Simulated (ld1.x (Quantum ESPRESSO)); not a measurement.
# A PAW potential for zinc, from input to tests, part 2 of 2

Aim: build the potential from the settings below, then test how well it stands in for the atom: other configurations, scattering, ghost states and the plane-wave cutoff that it needs.

ld1.x (Quantum ESPRESSO) 7.5; PBE, scalar-relativistic. Earlier steps stand in the parts before.

## (3) Configuration tests

The input, Zn.test.in:

```
 &input
   title='Zn', zed=30., rel=1, dft='PBE', iswitch=2,
   config='[Ar] 3d10 4s2 4p0'
 /
 &test
   file_pseudo='Zn.UPF', nconf=8,
   configts(1)='3s2 3p6 3d10 4s2 4p0',
   configts(2)='3s2 3p6 3d10 4s1 4p0',
   configts(3)='3s2 3p6 3d10 4s0 4p0',
   configts(4)='3s2 3p6 3d9 4s0 4p0',
   configts(5)='3s2 3p6 3d9 4s2 4p1',
   configts(6)='3s2 3p6 3d9 4s2 4p0',
   configts(7)='3s2 3p6 3d10 4s0 4p1',
   configts(8)='3s2 3p6 3d10 4s1.5 4p0'
 /
```

Run with:

```sh
ld1.x < Zn.test.in > Zn.test.out
```

Zn.test.out, the pseudopotential blocks:

```text
     ---------------------- Testing the pseudopotential ----------------------

     Zn
     scalar relativistic calculation

     atomic number is 30.00   valence charge is 20.00
     dft =SLA  PW   PBX  PBC   lsd =0 sic =0 latt =0  beta=0.20 tr2=1.0E-14
     mesh =1201 r(mesh) =  99.36527 xmin = -7.00 dx = 0.01250

     n l     nl             e AE (Ry)        e PS (Ry)    De AE-PS (Ry)
     1 0     3S   1( 2.00)       -9.49837       -9.49837       -0.00000
     2 1     3P   1( 6.00)       -6.12995       -6.12992       -0.00003
     3 2     3D   1(10.00)       -0.74529       -0.74524       -0.00005
     2 0     4S   1( 2.00)       -0.43941       -0.43940       -0.00001
     3 1     4P   1( 0.00)       -0.08200       -0.08200       -0.00000

     eps = 2.0E-15  iter = 10

     Etot =   -3592.040867 Ry,   -1796.020433 Ha,  -48872.205716 eV
     Etotps =  -549.860724 Ry,    -274.930362 Ha,   -7481.236273 eV

     Ekin =     502.499542 Ry,     251.249771 Ha,    6836.854561 eV
     Encl =   -1311.989581 Ry,    -655.994791 Ha,  -17850.527624 eV
     Ehrt =     402.655744 Ry,     201.327872 Ha,    5478.410483 eV
     Ecxc =    -143.026428 Ry,     -71.513214 Ha,   -1945.973693 eV
     (Ecc =      -0.477677 Ry,      -0.238839 Ha,      -6.499130 eV)

     ---------------------- End of pseudopotential test ----------------------

     ---------------------- Testing the pseudopotential ----------------------

     Zn
     [...]
     n l     nl             e AE (Ry)        e PS (Ry)    De AE-PS (Ry)
     1 0     3S   1( 2.00)      -10.20896      -10.20723       -0.00173
     2 1     3P   1( 6.00)       -6.84159       -6.84112       -0.00047
     3 2     3D   1(10.00)       -1.45234       -1.45264        0.00030
     2 0     4S   1( 1.00)       -1.02881       -1.02861       -0.00020
     3 1     4P   1( 0.00)       -0.57164       -0.57152       -0.00012

     eps = 5.9E-15  iter = 12

     Etot =   -3591.314101 Ry,   -1795.657050 Ha,  -48862.317563 eV
     Etotps =  -549.133962 Ry,    -274.566981 Ha,   -7471.348168 eV
     dEtot_ae =       0.726766 Ry
     dEtot_ps =       0.726762 Ry,   Delta E=       0.000004 Ry

     [...]
     ---------------------- End of pseudopotential test ----------------------

     ---------------------- Testing the pseudopotential ----------------------

     Zn
     [...]
     n l     nl             e AE (Ry)        e PS (Ry)    De AE-PS (Ry)
     1 0     3S   1( 2.00)      -11.03312      -11.02909       -0.00403
     2 1     3P   1( 6.00)       -7.66650       -7.66540       -0.00110
     3 2     3D   1(10.00)       -2.26787       -2.26859        0.00072
     2 0     4S   1( 0.00)       -1.69262       -1.69201       -0.00061
     3 1     4P   1( 0.00)       -1.15083       -1.15032       -0.00051

     eps = 8.0E-15  iter = 17

     Etot =   -3589.958585 Ry,   -1794.979293 Ha,  -48843.874834 eV
     Etotps =  -547.778691 Ry,    -273.889345 Ha,   -7452.908766 eV
     dEtot_ae =       2.082281 Ry
     dEtot_ps =       2.082033 Ry,   Delta E=       0.000248 Ry

     [...]
     ---------------------- End of pseudopotential test ----------------------

     ---------------------- Testing the pseudopotential ----------------------

     Zn
     [...]
     n l     nl             e AE (Ry)        e PS (Ry)    De AE-PS (Ry)
     1 0     3S   1( 2.00)      -12.57409      -12.57489        0.00081
     2 1     3P   1( 6.00)       -9.19206       -9.19210        0.00004
     3 2     3D   1( 9.00)       -3.72772       -3.72731       -0.00040
     2 0     4S   1( 0.00)       -2.61361       -2.61380        0.00019
     3 1     4P   1( 0.00)       -1.95828       -1.95850        0.00022

     eps = 5.0E-15  iter = 13

     Etot =   -3586.979404 Ry,   -1793.489702 Ha,  -48803.341013 eV
     Etotps =  -544.798910 Ry,    -272.399455 Ha,   -7412.366786 eV
     dEtot_ae =       5.061462 Ry
     dEtot_ps =       5.061814 Ry,   Delta E=      -0.000352 Ry

     [...]
     ---------------------- End of pseudopotential test ----------------------

     ---------------------- Testing the pseudopotential ----------------------

     Zn
     [...]
     n l     nl             e AE (Ry)        e PS (Ry)    De AE-PS (Ry)
     1 0     3S   1( 2.00)      -10.15994      -10.16617        0.00623  !
     2 1     3P   1( 6.00)       -6.77861       -6.77880        0.00019
     3 2     3D   1( 9.00)       -1.33743       -1.33383       -0.00360
     2 0     4S   1( 2.00)       -0.63629       -0.63663        0.00034
     3 1     4P   1( 1.00)       -0.19071       -0.19081        0.00010

     eps = 3.1E-15  iter = 20

     Etot =   -3591.140966 Ry,   -1795.570483 Ha,  -48859.961944 eV
     Etotps =  -548.962147 Ry,    -274.481073 Ha,   -7469.010507 eV
     dEtot_ae =       0.899901 Ry
     dEtot_ps =       0.898577 Ry,   Delta E=       0.001323 Ry

     [...]
     ---------------------- End of pseudopotential test ----------------------

     ---------------------- Testing the pseudopotential ----------------------

     Zn
     [...]
     n l     nl             e AE (Ry)        e PS (Ry)    De AE-PS (Ry)
     1 0     3S   1( 2.00)      -10.75763      -10.76346        0.00583  !
     2 1     3P   1( 6.00)       -7.37658       -7.37707        0.00049
     3 2     3D   1( 9.00)       -1.93404       -1.93117       -0.00287
     2 0     4S   1( 2.00)       -1.16804       -1.16864        0.00060
     3 1     4P   1( 0.00)       -0.65977       -0.66018        0.00042

     eps = 7.9E-15  iter = 16

     Etot =   -3590.725187 Ry,   -1795.362593 Ha,  -48854.304978 eV
     Etotps =  -548.546056 Ry,    -274.273028 Ha,   -7463.349298 eV
     dEtot_ae =       1.315680 Ry
     dEtot_ps =       1.314668 Ry,   Delta E=       0.001012 Ry

     [...]
     ---------------------- End of pseudopotential test ----------------------

     ---------------------- Testing the pseudopotential ----------------------

     Zn
     [...]
     n l     nl             e AE (Ry)        e PS (Ry)    De AE-PS (Ry)
     1 0     3S   1( 2.00)      -10.34465      -10.34223       -0.00242
     2 1     3P   1( 6.00)       -6.97744       -6.97684       -0.00059
     3 2     3D   1(10.00)       -1.58374       -1.58427        0.00053
     2 0     4S   1( 0.00)       -1.11084       -1.11059       -0.00025
     3 1     4P   1( 1.00)       -0.63824       -0.63808       -0.00015

     eps = 4.1E-15  iter = 14

     Etot =   -3590.849298 Ry,   -1795.424649 Ha,  -48855.993599 eV
     Etotps =  -548.669214 Ry,    -274.334607 Ha,   -7465.024953 eV
     dEtot_ae =       1.191569 Ry
     dEtot_ps =       1.191510 Ry,   Delta E=       0.000059 Ry

     [...]
     ---------------------- End of pseudopotential test ----------------------

     ---------------------- Testing the pseudopotential ----------------------

     Zn
     [...]
     n l     nl             e AE (Ry)        e PS (Ry)    De AE-PS (Ry)
     1 0     3S   1( 2.00)       -9.83764       -9.83687       -0.00077
     2 1     3P   1( 6.00)       -6.46974       -6.46952       -0.00022
     3 2     3D   1(10.00)       -1.08333       -1.08345        0.00012
     2 0     4S   1( 1.50)       -0.72323       -0.72316       -0.00008
     3 1     4P   1( 0.00)       -0.31180       -0.31176       -0.00004

     eps = 8.8E-15  iter = 15

     Etot =   -3591.751244 Ry,   -1795.875622 Ha,  -48868.265197 eV
     Etotps =  -549.571086 Ry,    -274.785543 Ha,   -7477.295547 eV
     dEtot_ae =       0.289623 Ry
     dEtot_ps =       0.289638 Ry,   Delta E=      -0.000015 Ry

     [...]
     ---------------------- End of pseudopotential test ----------------------
```

Energies count from the reference configuration 3s2 3p6 3d10 4s2 4p0; the error is all-electron less pseudo.

```csv
valence configuration,charge,ΔE all-electron (eV),error AE − PS (meV)
3s2 3p6 3d10 4s1 4p0,+1,9.888,+0.1
3s2 3p6 3d10 4s0 4p0,+2,28.331,+3.4
3s2 3p6 3d9 4s0 4p0,+3,68.865,-4.8
3s2 3p6 3d9 4s2 4p1,0,12.244,+18
3s2 3p6 3d9 4s2 4p0,+1,17.901,+14
3s2 3p6 3d10 4s0 4p1,+1,16.212,+0.8
3s2 3p6 3d10 4s1.5 4p0,+0.5,3.941,-0.2
```

## (4) Logarithmic derivatives

Taken from the files of the generation run. The phase is arctan(r·u′/u) with u = r·R, unwrapped, with energies in Ry. A pole is an energy at which the radial function vanishes at the test radius. The pseudo phase is shifted by a multiple of π to meet the all-electron one at the reference energy. Levels narrower than the energy grid can be missing from the poles. The last column is the largest difference on the grid between −1 and +1 Ry.

| channel | radius (bohr) | reference (Ry) | poles AE | poles PS | window around the reference with phases within 0.05 rad (Ry) | largest difference near zero (rad) |
| --- | --- | --- | --- | --- | --- | --- |
| s | 1.44 | -0.44 | -9.15 | -9.15 | the whole range | 0.000 |
| p | 1.44 | -0.08 | -5.62 | -5.62 | the whole range | 0.000 |
| d | 1.44 | -0.75 | 0.23 | 0.23 | the whole range | 0.000 |

Phases (rad) along the scan:

```csv
E (Ry),d AE,d PS,s AE,s PS
-11.00,1.365,1.365,1.237,1.237
-10.52,1.360,1.360,1.153,1.153
-10.04,1.355,1.355,0.816,0.815
-9.56,1.350,1.350,-1.216,-1.216
-9.08,1.344,1.344,-1.596,-1.596
-8.60,1.338,1.337,-1.685,-1.685
-8.12,1.331,1.331,-1.728,-1.728
-7.64,1.323,1.323,-1.756,-1.756
-7.16,1.314,1.314,-1.777,-1.777
-6.68,1.305,1.304,-1.795,-1.795
-6.20,1.294,1.294,-1.812,-1.812
-5.72,1.281,1.281,-1.828,-1.828
-5.24,1.266,1.266,-1.844,-1.844
-4.76,1.248,1.248,-1.862,-1.862
-4.28,1.226,1.226,-1.880,-1.880
-3.80,1.198,1.198,-1.901,-1.901
-3.32,1.161,1.160,-1.923,-1.923
-2.84,1.106,1.105,-1.950,-1.950
-2.36,1.017,1.017,-1.980,-1.980
-1.88,0.846,0.845,-2.016,-2.016
-1.40,0.402,0.401,-2.059,-2.059
-0.92,-0.644,-0.644,-2.112,-2.112
-0.44,-1.285,-1.285,-2.179,-2.179
0.04,-1.516,-1.517,-2.266,-2.266
0.52,-1.631,-1.631,-2.381,-2.381
1.00,-1.704,-1.704,-2.535,-2.535
1.48,-1.759,-1.760,-2.743,-2.744
1.96,-1.806,-1.807,-3.010,-3.011
2.44,-1.851,-1.852,-3.315,-3.316
2.92,-1.897,-1.899,-3.608,-3.609
3.40,-1.948,-1.950,-3.850,-3.851
3.88,-2.007,-2.010,-4.034,-4.035
4.36,-2.079,-2.082,-4.170,-4.170
4.84,-2.172,-2.176,-4.271,-4.272
```

## (5) Plane-wave convergence, by spherical Bessel functions

This step uses the generator's waves and projectors in a separate script. Basis: spherical Bessel functions vanishing at 20 bohr, q² up to the cutoff; potential fixed at the reference.

All-electron valence levels (Ry): 3s -9.4984, 4s -0.4394, 3p -6.1300, 4p -0.0820, 3d -0.7453. The lowest levels of each channel (Ry) by cutoff; the last column sums, over occupied levels, occupation times the distance from the level at 400 Ry. A positive value at high cutoff is not a bound level.

```csv
cutoff (Ry),s #1,s #2,p #1,p #2,d #1,f #1,Σ f·Δε (mRy)
8,-6.7414,-0.2484,-2.1981,-0.0065,0.0655,0.1145,37595.3
15,-8.3529,-0.3444,-4.4092,-0.0354,0.0652,0.1145,20910.3
30,-9.3325,-0.4193,-5.8498,-0.0606,-0.1981,0.1145,7525.7
45,-9.4772,-0.4342,-6.0892,-0.0693,-0.7011,0.1145,739.9
60,-9.4966,-0.4379,-6.1241,-0.0739,-0.7438,0.1145,57.2
90,-9.4980,-0.4393,-6.1288,-0.0810,-0.7449,0.1145,12.0
100,-9.4981,-0.4394,-6.1293,-0.0818,-0.7451,0.1145,6.5
140,-9.4984,-0.4394,-6.1299,-0.0819,-0.7452,0.1145,1.5
160,-9.4984,-0.4394,-6.1299,-0.0820,-0.7453,0.1145,0.9
200,-9.4984,-0.4394,-6.1300,-0.0820,-0.7453,0.1145,0.3
400,-9.4985,-0.4394,-6.1300,-0.0820,-0.7453,0.1145,0.0
```

The sum stays within 10 mRy from 100 Ry and within 1 mRy from 160 Ry. The sum leaves out empty levels, which can need more. Ghost test: no level below the all-electron spectrum of its channel (s, p, d, f tested).

## (6) What came out

The summary covers parts 1 to 2.

| quantity | value |
| --- | --- |
| cutoffs for 10 and 1 mRy, occupied levels | 100 Ry and 160 Ry |
| bound ghosts | none found |
| largest test error (AE − PS) | +18 meV, for 3s2 3p6 3d9 4s2 4p1 |
| largest phase difference near zero energy, channels read | 0.000 rad |
| lowest eigenvalue of the overlap (Bessel basis) | 0.155 (p) |

The worst unpolarised test, 3s2 3p6 3d9 4s2 4p1, is off by 18 meV on 12.2 eV; by total energies transferability rates as good. The potential is hard: the looser tolerance needs 100 Ry. The slowest occupied level is 3p: taken alone it needs 100 Ry to come within 1 mRy, against 80 Ry for 3d. No bound ghost shows below the valence levels. Near zero energy the phases of the channels with partial waves agree within 0.001 rad.

Time and hardware: the run behind this needed 3.1 s (wall time) on one thread of Intel Xeon Platinum 8488C. The machine was shared, so the time is rough.
